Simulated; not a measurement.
**CH6OSeSi (SMILES CO[SiH2][SeH]): HF/STO-3G**

What is the vertical singlet–triplet gap of CH6OSeSi at HF/STO-3G? 

The calculation is run with an electronic-structure code.

80 further runs of the same task are left out: 80 set aside as unsound or not needed.

## Step 1: Starting point

CH6OSeSi: 10 atoms, total charge 0, spin state singlet. SMILES: `CO[SiH2][SeH]`. The coordinates come from a PBE0-D4/def2-TZVP relaxation. This is one conformer, not always the lowest.

Bond lengths: C1–O2 1.411 Å, O2–Si3 1.639 Å, Si3–Se4 2.261 Å, C1–H5 1.096 Å, C1–H6 1.096 Å, C1–H7 1.091 Å, Si3–H8 1.487 Å, Si3–H9 1.486 Å, Se4–H10 1.469 Å. Some angles: C1–O2–Si3 122.4°, O2–Si3–Se4 109.9°, O2–C1–H5 111.3°, O2–C1–H6 111.6°, O2–C1–H7 108.1°, O2–Si3–H8 109.0°, O2–Si3–H9 111.8°, Se4–Si3–H8 111.2°, Se4–Si3–H9 105.1°, Si3–Se4–H10 92.7°.

## Step 2: A single-point energy at HF/STO-3G

The input, in.yaml:

```yaml
crystal:
  periodic: [false, false, false]
  atoms:
    - {symbol: C, position_ang: [0.459500, 1.568200, 0.455800]}
    - {symbol: O, position_ang: [0.708400, 0.213600, 0.148800]}
    - {symbol: Si, position_ang: [-0.400300, -0.737700, -0.594100]}
    - {symbol: Se, position_ang: [0.296800, -2.888700, -0.578100]}
    - {symbol: H, position_ang: [0.431100, 2.182900, -0.450600]}
    - {symbol: H, position_ang: [-0.487800, 1.693400, 0.993300]}
    - {symbol: H, position_ang: [1.269800, 1.926000, 1.092500]}
    - {symbol: H, position_ang: [-1.706900, -0.591200, 0.101000]}
    - {symbol: H, position_ang: [-0.551900, -0.390800, -2.031500]}
    - {symbol: H, position_ang: [0.064400, -3.026800, 0.865800]}
basis:
  gaussian:
    orbitals: STO-3G
hamiltonian:
  xc: hf
accuracy: high
output: {orbitals: {seedname: orbitals}}
```

On the command line:

```console
$ dft run in.yaml --threads 1 --pin off --max-ram 2610MiB --events-out events.jsonl --progress --plain --runs-dir runs
```

What it wrote:

```text
Warning: RAYON_NUM_THREADS=1 ignored (pool sized by the plan → 1); use --threads N
Functional definition: HF
  name "HF"
  exchange = exact_x
  correlation = 0
755 factors; integrals over basis functions are off by at most 1.7e-8 eV
mean field evaluation 1: about -75480.2969 eV, gradient 2.4e1 eV
mean field evaluation 2: about -75480.4409 eV, gradient 2.4e1 eV
mean field evaluation 4: about -75482.6862 eV, gradient 1.3e0 eV
mean field evaluation 8: about -75482.6936 eV, gradient 1.2e-5 eV
mean field -75482.69355970 eV, -2773.9378243118 hartree, gradient 1.9e-8 eV, S^2 0.000000; 0 other end points of the search recorded, 0 dependent functions left out
reference -75482.69355970 eV, -2773.9378243118 hartree; 34, 34 occupied and 9, 9 virtual orbitals, 755 factors
Total energy: -75482.69355970 eV, -2773.9378243118 hartree
```

It took 0.52 s on 1 thread of Arm Neoverse V2, shared host; peak memory 0.097 GiB.

## Step 3: The triplet

The input, job.yaml:

```yaml
crystal:
  periodic: [false, false, false]
  atoms:
    - {symbol: C, position_ang: [0.459500, 1.568200, 0.455800]}
    - {symbol: O, position_ang: [0.708400, 0.213600, 0.148800]}
    - {symbol: Si, position_ang: [-0.400300, -0.737700, -0.594100]}
    - {symbol: Se, position_ang: [0.296800, -2.888700, -0.578100]}
    - {symbol: H, position_ang: [0.431100, 2.182900, -0.450600]}
    - {symbol: H, position_ang: [-0.487800, 1.693400, 0.993300]}
    - {symbol: H, position_ang: [1.269800, 1.926000, 1.092500]}
    - {symbol: H, position_ang: [-1.706900, -0.591200, 0.101000]}
    - {symbol: H, position_ang: [-0.551900, -0.390800, -2.031500]}
    - {symbol: H, position_ang: [0.064400, -3.026800, 0.865800]}
basis:
  gaussian:
    orbitals: STO-3G
magnetization:
  spin_polarized: true
  initial_magnetization: 2
hamiltonian:
  xc: hf
accuracy: high
output: {orbitals: {seedname: orbitals}}
```

On the command line:

```console
$ dft run job.yaml --threads 1 --pin off --max-ram 2610MiB --events-out events.jsonl --progress --plain --runs-dir runs
```

What it wrote:

```text
Warning: RAYON_NUM_THREADS=1 ignored (pool sized by the plan → 1); use --threads N
[... 4 set-up lines as earlier in the session ...]
755 factors; integrals over basis functions are off by at most 1.7e-8 eV
mean field evaluation 1: about -75472.0651 eV, gradient 1.4e1 eV
mean field evaluation 2: about -75472.2686 eV, gradient 1.4e1 eV
mean field evaluation 4: about -75475.2417 eV, gradient 2.7e0 eV
mean field evaluation 8: about -75475.5028 eV, gradient 2.0e-1 eV
mean field evaluation 16: about -75475.5080 eV, gradient 1.4e-8 eV
mean field evaluation 32: about -75473.0839 eV, gradient 7.5e0 eV
mean field evaluation 64: about -75470.0209 eV, gradient 1.6e1 eV
mean field -75475.50801364 eV, -2773.6737603646 hartree, gradient 1.9e-8 eV, S^2 2.010307; 0 other end points of the search recorded, 0 dependent functions left out
reference -75475.50801364 eV, -2773.6737603646 hartree; 35, 33 occupied and 8, 10 virtual orbitals, 755 factors
Total energy: -75475.50801364 eV, -2773.6737603646 hartree
```

Wall time 1.4 s (1 thread of Arm Neoverse V2, shared host); peak memory 0.13 GiB.

## Step 4: What came out

At HF/STO-3G:

| quantity | value |
| --- | --- |
| singlet: total energy | -2773.93782 Eh |
| singlet: HOMO energy | -7.25 eV |
| singlet: LUMO energy | 9.23 eV |
| singlet: HOMO–LUMO gap | 16.47 eV |
| triplet: total energy | -2773.67376 Eh |
| triplet: HOMO energy (highest over α and β) | 0.23 eV |
| triplet: LUMO energy (lowest over α and β) | 2.18 eV |
| triplet: ⟨S²⟩ | 2.010 |
| vertical energy of the triplet above the singlet | 7.186 eV |

What this shows: At this shape the triplet lies 7.19 eV (693 kJ/mol) above the singlet. In a minimal basis such a difference can be off by several eV, whatever the method.
